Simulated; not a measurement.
# TaOs3: one candidate structure, part 3 of 3

Aim: relax TaOs3 from this start, A15 type (Pm-3n, No. 223), and see where it ends.

DFT PBE, scalar-relativistic, plane waves, PAW. The steps go on from the part before.

### 4 Relaxing cell and atoms

File input.yaml:

```yaml
crystal:
  lattice:
    - [5.0025933588, 0.0, 0.0]
    - [0.0, 5.0025933588, 0.0]
    - [0.0, 0.0, 5.0025933588]
  atoms:
    - { symbol: Ta, position: [0.0, 0.0, 0.0] }
    - { symbol: Ta, position: [0.5, 0.5, 0.5] }
    - { symbol: Os, position: [0.0, 0.5, 0.25] }
    - { symbol: Os, position: [0.0, 0.5, 0.75] }
    - { symbol: Os, position: [0.25, 0.0, 0.5] }
    - { symbol: Os, position: [0.75, 0.0, 0.5] }
    - { symbol: Os, position: [0.5, 0.75, 0.0] }
    - { symbol: Os, position: [0.5, 0.25, 0.0] }
basis:
  ecutwfc: 420
kpoints:
  mp_grid: { grid: [8, 8, 8] }
hamiltonian:
  xc: pbe
scf:
  occupations: { method: gaussian, width: 0.1 }
output:
  forces: true
  stress: true
  eigenvalues: true
relax:
  adjacent_minimum: "off"
  f_tol: 0.01
  max_steps: 80
  cell: { stress_tol: 0.05 }
```

Run with:

```console
$ dft run input.yaml --threads 1 --pin off --max-ram 2560MiB --backend cpu --events-out ev --progress --plain --runs-dir out
```

Output (excerpt; [...] marks lines left out):

```text
Warning: RAYON_NUM_THREADS=1 ignored (pool sized by the plan → 1); use --threads N
[...]
Pseudopotentials: kind: paw
Pseudopotential: Ta, paw, valence charge 13, recommended cutoff 420 eV (normal), Ta.paw
Pseudopotential: Os, paw, valence charge 16, recommended cutoff 420 eV (normal), Os.paw
Functional definition: PBE
[...]
Crystal: 8 atoms, lattice volume = 125.195 Å³
[...]
  cell:  # Å, volume = 125.1946 Å³
    - [5.0025933588, 0.0, 0.0]
    - [0.0, 5.0025933588, 0.0]
    - [0.0, 0.0, 5.0025933588]
  atoms:
    - { symbol: Ta, position: [0.0, 0.0, 0.0] }
    - { symbol: Ta, position: [0.5, 0.5, 0.5] }
    - { symbol: Os, position: [0.0, 0.5, 0.25] }
    - { symbol: Os, position: [0.0, 0.5, 0.7500000000000001] }
    - { symbol: Os, position: [0.25, 0.0, 0.5] }
    - { symbol: Os, position: [0.7500000000000001, 0.0, 0.5] }
    - { symbol: Os, position: [0.5, 0.7500000000000001, 0.0] }
    - { symbol: Os, position: [0.5, 0.25, 0.0] }
```

Run time: 24 s. Hardware: 1 thread of Intel Xeon 6975P-C (Granite Rapids), shared host; peak memory 0.58 GiB.

Step by step:

```
step  E - E(step 1) (eV/cell)  largest force component (eV/Å)  pressure (GPa)  volume (Å³)
   1                   0.0000                          0.0000            0.05       125.19
   2                   0.0000                          0.0000            0.05       125.19
```

Step 1 is the start. Step 2 repeats the geometry before it on a plane-wave basis chosen anew for that cell, so its energy need not be comparable with the rows above.

|  | before | after | change |
| --- | --- | --- | --- |
| a (Å) | 5.003 | 5.003 | 0.0 % |
| b (Å) | 5.003 | 5.003 | 0.0 % |
| c (Å) | 5.003 | 5.003 | 0.0 % |
| volume (Å³/atom) | 15.65 | 15.65 | 0.0 % |
| shortest distance (Å) | 2.501 | 2.501 | 0.0 % |
| space group (0.01 Å) | Pm-3n | Pm-3n | same |

The run keeps the 48 symmetry operations of the start, so it could not have lowered the symmetry.

### 5 Results

This closing draws on all 3 parts. Changes of volume or cell count from the first structure of part 1.

Formation energies count from the elements, computed with the same settings in runs not shown here.

```
                          quantity                                                                      value
                              cell  a = 5.003 Å, b = 5.003 Å, c = 5.003 Å, α = 90.00°, β = 90.00°, γ = 90.00°
                       space group                                                            Pm-3n (No. 223)
                            volume                                                              15.65 Å³/atom
                   gap on the mesh                                                               none (metal)
formation energy from the elements                                                             +0.292 eV/atom
```

**Reading.** The space group stayed Pm-3n, and from the first guess the volume went from 15.29 to 15.65 Å³/atom. The formation energy of +0.29 eV/atom is positive, so the elements lie lower than this structure; another structure of the compound can lie lower. The runs treat Os, Ta without spin-orbit coupling.
